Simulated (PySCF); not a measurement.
# C11H9N: NMR shifts at several levels of theory, part 2 of 2

PySCF 2.14.0. Atoms count from 0. Earlier steps stand in the parts before.

## 5. Nuclear shieldings: wB97X-D/pcSseg-1

Job settings and geometry (Å):

```
{"job": {"kind": "nmr", "xc": "wB97X-D", "basis": "pcSseg-1", "pop": false}, "charge": 0, "multiplicity": 1}
C      3.494824    -0.510173    -0.252625
C      2.985781     0.187719     0.841435
C      1.614586     0.393666     0.965126
C      0.724792    -0.093834    -0.002381
C     -0.743749     0.102381     0.096385
C     -1.359255     0.594011     1.258805
C     -2.739175     0.756971     1.280710
C     -3.478359     0.423817     0.149003
C     -2.783193    -0.068275    -0.955073
N     -1.466850    -0.222822    -0.982058
C      1.250572    -0.787013    -1.102362
C      2.619983    -0.995162    -1.224744
H      4.571042    -0.672447    -0.348576
H      3.662189     0.580026     1.604498
H      1.243792     0.956971     1.823312
H     -0.769546     0.835100     2.143406
H     -3.233129     1.137369     2.178183
H     -4.563920     0.535019     0.120260
H     -3.324369    -0.351451    -1.865763
H      0.550865    -1.153498    -1.854767
H      3.009472    -1.541327    -2.087353
```

Method: GIAO wB97X-D/pcSseg-1 NMR shielding, non-relativistic, gas phase.

Output:

```text
coarse grid: 18592 points
cycle   1  E = -478.9829847032  dE =  2.720e+00  |g| = 3.863e-01  |ddm| = 4.742e+00
cycle   2  E = -479.0076438293  dE = -2.466e-02  |g| = 3.284e-01  |ddm| = 1.111e+00
cycle   3  E = -479.0287657279  dE = -2.112e-02  |g| = 7.333e-02  |ddm| = 4.176e-01
cycle   4  E = -479.0298599241  dE = -1.094e-03  |g| = 3.337e-02  |ddm| = 1.108e-01
cycle   5  E = -479.0301290595  dE = -2.691e-04  |g| = 6.324e-03  |ddm| = 5.111e-02
cycle   6  E = -479.0301408226  dE = -1.176e-05  |g| = 2.302e-03  |ddm| = 1.115e-02
cycle   7  E = -479.0301425326  dE = -1.710e-06  |g| = 8.347e-04  |ddm| = 3.801e-03
final grid: 182632 points
cycle   8  E = -479.1065570246  dE = -2.453e-04  |g| = 5.096e-03  |ddm| = 7.609e-02
cycle   9  E = -479.1065590356  dE = -2.011e-06  |g| = 4.899e-03  |ddm| = 1.278e-02
cycle  10  E = -479.1065637681  dE = -4.733e-06  |g| = 9.307e-04  |ddm| = 5.715e-03
cycle  11  E = -479.1065639519  dE = -1.839e-07  |g| = 4.168e-04  |ddm| = 1.828e-03
cycle  12  E = -479.1065639960  dE = -4.404e-08  |g| = 7.076e-05  |ddm| = 5.153e-04
cycle  13  E = -479.1065639976  dE = -1.602e-09  |g| = 3.281e-05  |ddm| = 1.305e-04
cycle  14  E = -479.1065639980  dE = -3.913e-10  |g| = 9.359e-06  |ddm| = 7.103e-05
converged SCF energy = -479.1065639980

GIAO shielding tensors (ppm)
atom      isotropic    diamagn.    paramagn.     s11        s22        s33       span
  0 C       48.037     254.927    -206.891    -65.507     35.086    174.532    240.039
  1 C       50.350     253.653    -203.303    -62.694     39.434    174.310    237.004
  2 C       54.021     252.720    -198.698    -52.621     39.611    175.074    227.695
  3 C       41.570     258.968    -217.397    -58.038     19.141    163.608    221.645
  4 C       23.080     250.454    -227.374    -80.829      6.302    143.767    224.597
  5 C       61.364     258.604    -197.240    -47.839     53.697    178.235    226.074
  6 C       40.840     252.681    -211.841    -77.274     22.309    177.484    254.757
  7 C       56.796     260.077    -203.281    -57.386     52.975    174.800    232.186
  8 C       28.059     248.411    -220.352    -84.332     25.586    142.924    227.255
  9 N      -82.125     331.631    -413.755   -385.314   -157.374    296.314    681.628
 10 C       49.255     247.759    -198.504    -58.351     24.714    181.403    239.754
 11 C       49.153     254.833    -205.680    -63.607     36.642    174.424    238.031
 12 H       23.871      27.763      -3.892     20.683     24.317     26.614      5.931
 13 H       23.836      29.056      -5.220     20.211     24.368     26.930      6.719
 14 H       23.282      34.346     -11.065     18.045     23.185     28.614     10.569
 15 H       23.391      34.906     -11.516     18.023     22.674     29.474     11.451
 16 H       23.547      29.300      -5.753     20.176     23.626     26.838      6.662
 17 H       24.218      28.501      -4.283     21.605     23.987     27.061      5.456
 18 H       22.537      29.140      -6.603     18.164     23.020     26.426      8.262
 19 H       22.083      32.902     -10.819     16.175     22.554     27.520     11.345
 20 H       23.740      29.050      -5.310     20.131     24.281     26.808      6.677
```

It took 1.7 min on 8 threads of Intel Xeon at 2.50GHz (Skylake/Cascade Lake), shared host.

This run: δ C4 161.5, C8 156.5, C6 143.7, C3 143.0, H18 8.84, H14 8.70 ppm (means over like atoms).

## 6. Shielding tensors: KT2/pcSseg-1

Settings changed since step 5:

```diff
@@ -1,2 +1,2 @@
-{"job": {"kind": "nmr", "xc": "wB97X-D", "basis": "pcSseg-1", "pop": false}, "charge": 0, "multiplicity": 1}
+{"job": {"kind": "nmr", "xc": "KT2", "basis": "pcSseg-1", "pop": false}, "charge": 0, "multiplicity": 1}
 C      3.494824    -0.510173    -0.252625
```

With the program's defaults for keys left out, this is: GIAO KT2/pcSseg-1 NMR shielding, non-relativistic, gas phase.

Output:

```text
coarse grid: 18592 points
cycle   1  E = -487.8164525653  dE =  1.780e+00  |g| = 5.344e-01  |ddm| = 4.973e+00
cycle   2  E = -487.7493155693  dE =  6.714e-02  |g| = 7.517e-01  |ddm| = 1.904e+00
cycle   3  E = -487.8946091537  dE = -1.453e-01  |g| = 1.491e-01  |ddm| = 1.166e+00
cycle   4  E = -487.8988767023  dE = -4.268e-03  |g| = 6.478e-02  |ddm| = 2.196e-01
cycle   5  E = -487.8999202071  dE = -1.044e-03  |g| = 1.870e-02  |ddm| = 1.242e-01
cycle   6  E = -487.9000125151  dE = -9.231e-05  |g| = 7.164e-03  |ddm| = 2.857e-02
cycle   7  E = -487.9000252336  dE = -1.272e-05  |g| = 2.388e-03  |ddm| = 9.637e-03
cycle   8  E = -487.9000266724  dE = -1.439e-06  |g| = 7.191e-04  |ddm| = 3.148e-03
final grid: 182632 points
cycle   9  E = -487.8869910857  dE = -4.024e-04  |g| = 1.509e-02  |ddm| = 1.857e-01
cycle  10  E = -487.8869470552  dE =  4.403e-05  |g| = 1.899e-02  |ddm| = 4.511e-02
cycle  11  E = -487.8870421476  dE = -9.509e-05  |g| = 5.976e-03  |ddm| = 3.420e-02
cycle  12  E = -487.8870522037  dE = -1.006e-05  |g| = 1.664e-03  |ddm| = 8.261e-03
cycle  13  E = -487.8870529028  dE = -6.991e-07  |g| = 3.441e-04  |ddm| = 2.494e-03
cycle  14  E = -487.8870529244  dE = -2.155e-08  |g| = 1.816e-04  |ddm| = 6.222e-04
cycle  15  E = -487.8870529320  dE = -7.659e-09  |g| = 4.767e-05  |ddm| = 2.360e-04
cycle  16  E = -487.8870529327  dE = -6.294e-10  |g| = 1.258e-05  |ddm| = 7.184e-05
converged SCF energy = -487.8870529327

GIAO shielding tensors (ppm)
atom      isotropic    diamagn.    paramagn.     s11        s22        s33       span
  0 C       58.597     254.196    -195.599    -42.631     48.616    169.805    212.436
  1 C       60.266     252.960    -192.694    -40.826     52.051    169.574    210.400
  2 C       64.963     252.257    -187.294    -30.127     53.069    171.946    202.072
  3 C       51.321     258.163    -206.842    -34.419     28.294    160.090    194.509
  4 C       35.254     251.301    -216.047    -52.790     18.259    140.294    193.085
  5 C       70.827     258.348    -187.521    -27.008     64.103    175.384    202.392
  6 C       53.155     251.428    -198.273    -51.325     38.434    172.357    223.682
  7 C       66.085     258.847    -192.762    -35.633     63.841    170.046    205.679
  8 C       39.593     249.915    -210.322    -58.165     39.754    137.189    195.355
  9 N      -53.488     332.290    -385.777   -322.768   -123.162    285.466    608.234
 10 C       61.114     247.419    -186.306    -35.282     39.381    179.242    214.524
 11 C       59.225     254.131    -194.906    -41.472     49.646    169.499    210.971
 12 H       24.043      27.840      -3.797     20.953     24.858     26.318      5.365
 13 H       23.990      29.052      -5.063     20.457     24.859     26.652      6.195
 14 H       23.491      34.751     -11.260     18.350     23.742     28.381     10.031
 15 H       23.580      35.244     -11.664     18.306     23.212     29.223     10.917
 16 H       23.764      29.358      -5.593     20.424     24.302     26.566      6.142
 17 H       24.439      28.628      -4.189     22.038     24.506     26.773      4.735
 18 H       22.713      29.165      -6.452     18.363     23.605     26.172      7.809
 19 H       22.333      33.266     -10.934     16.563     23.087     27.348     10.785
 20 H       23.893      29.015      -5.122     20.370     24.796     26.513      6.143
```

Wall time 74 s (8 threads of Intel Xeon at 2.50GHz (Skylake/Cascade Lake), shared host).

This run: δ C4 148.0, C8 143.6, C3 131.9, C6 130.1, H18 8.47, H14 8.27 ppm (means over like atoms).

## 7. NMR shieldings: HF/pcSseg-1

Settings changed since step 6:

```diff
@@ -1,2 +1,2 @@
-{"job": {"kind": "nmr", "xc": "KT2", "basis": "pcSseg-1", "pop": false}, "charge": 0, "multiplicity": 1}
+{"job": {"kind": "nmr", "xc": "HF", "basis": "pcSseg-1", "pop": false}, "charge": 0, "multiplicity": 1}
 C      3.494824    -0.510173    -0.252625
```

Level: GIAO HF/pcSseg-1 NMR shielding, non-relativistic, gas phase.

Output:

```text
final grid: 182632 points
cycle   1  E = -476.0115915094  dE =  3.816e+00  |g| = 6.253e-01  |ddm| = 4.643e+00
cycle   2  E = -476.1420294186  dE = -1.304e-01  |g| = 2.182e-01  |ddm| = 1.076e+00
cycle   3  E = -476.1538874341  dE = -1.186e-02  |g| = 1.074e-01  |ddm| = 4.934e-01
cycle   4  E = -476.1568555675  dE = -2.968e-03  |g| = 2.342e-02  |ddm| = 1.417e-01
cycle   5  E = -476.1570030212  dE = -1.475e-04  |g| = 5.385e-03  |ddm| = 3.940e-02
cycle   6  E = -476.1570170459  dE = -1.402e-05  |g| = 2.227e-03  |ddm| = 1.150e-02
cycle   7  E = -476.1570199537  dE = -2.908e-06  |g| = 9.099e-04  |ddm| = 6.094e-03
cycle   8  E = -476.1570204489  dE = -4.952e-07  |g| = 3.569e-04  |ddm| = 2.000e-03
cycle   9  E = -476.1570205731  dE = -1.242e-07  |g| = 1.273e-04  |ddm| = 1.086e-03
cycle  10  E = -476.1570205895  dE = -1.638e-08  |g| = 7.159e-05  |ddm| = 3.214e-04
cycle  11  E = -476.1570205940  dE = -4.534e-09  |g| = 2.770e-05  |ddm| = 1.857e-04
cycle  12  E = -476.1570205948  dE = -7.540e-10  |g| = 9.738e-06  |ddm| = 8.257e-05
converged SCF energy = -476.1570205948

GIAO shielding tensors (ppm)
atom      isotropic    diamagn.    paramagn.     s11        s22        s33       span
  0 C       52.922     256.282    -203.360    -67.081     42.597    183.250    250.331
  1 C       56.546     254.879    -198.332    -62.521     49.063    183.096    245.617
  2 C       58.174     252.247    -194.072    -55.501     46.617    183.407    238.908
  3 C       48.362     258.705    -210.343    -58.509     28.744    174.851    233.360
  4 C       25.938     248.399    -222.462    -88.665     10.032    156.446    245.111
  5 C       69.322     258.177    -188.854    -43.826     66.367    185.425    229.251
  6 C       42.526     254.221    -211.695    -84.441     26.393    185.626    270.066
  7 C       65.632     261.779    -196.147    -51.971     66.015    182.853    234.824
  8 C       31.829     247.037    -215.208    -91.442     31.649    155.281    246.723
  9 N      -85.242     331.027    -416.269   -391.440   -168.617    304.332    695.772
 10 C       53.232     247.742    -194.509    -61.024     32.187    188.534    249.559
 11 C       55.435     255.903    -200.469    -63.466     46.371    183.399    246.865
 12 H       24.108      28.173      -4.064     20.353     25.259     26.713      6.361
 13 H       24.112      29.434      -5.322     19.890     25.338     27.110      7.220
 14 H       23.468      33.959     -10.491     17.540     23.817     29.047     11.507
 15 H       23.728      34.646     -10.918     17.633     23.614     29.938     12.305
 16 H       23.632      29.505      -5.872     19.847     24.160     26.890      7.043
 17 H       24.556      28.789      -4.233     21.229     25.117     27.322      6.093
 18 H       22.777      29.412      -6.635     18.156     23.630     26.545      8.390
 19 H       22.192      32.523     -10.331     15.617     23.040     27.920     12.304
 20 H       24.011      29.451      -5.441     19.815     25.250     26.967      7.152
```

Wall time 51 s (8 threads of Intel Xeon at 2.50GHz (Skylake/Cascade Lake), shared host).

Key values: δ C4 164.9, C8 159.0, C6 148.3, C3 142.5, H18 8.91, H14 8.86 ppm (means over like atoms).

## 8. Side by side: NMR shifts

Shifts (ppm) of some atoms, chosen among heavy atoms and hydrogens apart, means over like atoms, with basis size and wall time:

```
             run     C4     C8     C6     C2   H14   H16     N9  functions     time
   PBE0/pcSseg-1  159.7  155.2  141.9  131.6  8.65  7.79  346.7        249     93 s
    PBE/pcSseg-1  156.8  152.6  138.5  128.8  8.50  7.61  343.2        249     74 s
wB97X-D/pcSseg-1  161.5  156.5  143.7  132.9  8.70  7.83  346.1        249  1.7 min
    KT2/pcSseg-1  148.0  143.6  130.1  120.2  8.27  7.41  317.8        249     74 s
     HF/pcSseg-1  164.9  159.0  148.3  135.1  8.86  8.05  351.0        249     51 s
```

## 9. Results

The summary covers parts 1 to 2.

| quantity | value |
| --- | --- |
| point group | C1 |
| rotational constants (main isotopes) | 2.92, 0.57, 0.48 GHz |
| ¹³C shifts against TMS (PBE0/pcSseg-1, means over atoms taken as alike) | 159.7, 155.2, 141.9, 141.9, 135.4, 133.8, 131.6, 126.8, 122.4 ppm |
| ¹H shifts against TMS (PBE0/pcSseg-1, means over atoms taken as alike) | 8.83, 8.65, 7.96, 7.79, 7.58, 7.48, 7.12 ppm |
| ¹⁵N shifts against NH3 (PBE0/pcSseg-1) | 346.7 ppm |
| range of the shift of N9 | 317.8 to 351.0 ppm |

What this shows: Single values in the summary come from the first sound run of each kind (PBE0/pcSseg-1), which need not be the best level. Over 9 steps the energy fell by 0.072 eV; of the close pairs, C3–C4 changed most, 1.470 to 1.485 Å. At PBE0/pcSseg-1: Shielding is most anisotropic at N9 (span 682 ppm, paramagnetic term -413 ppm). NICS(1)zz of -26 ppm above the planar ring from C0 marks a diatropic (aromatic) ring current. NICS(1)zz of -24 ppm above the planar ring from C4 marks a diatropic (aromatic) ring current. In ppm, N9 moves most: its shift spreads over 33.2 ppm, from 317.8 (KT2/pcSseg-1) to 351.0 (HF/pcSseg-1).
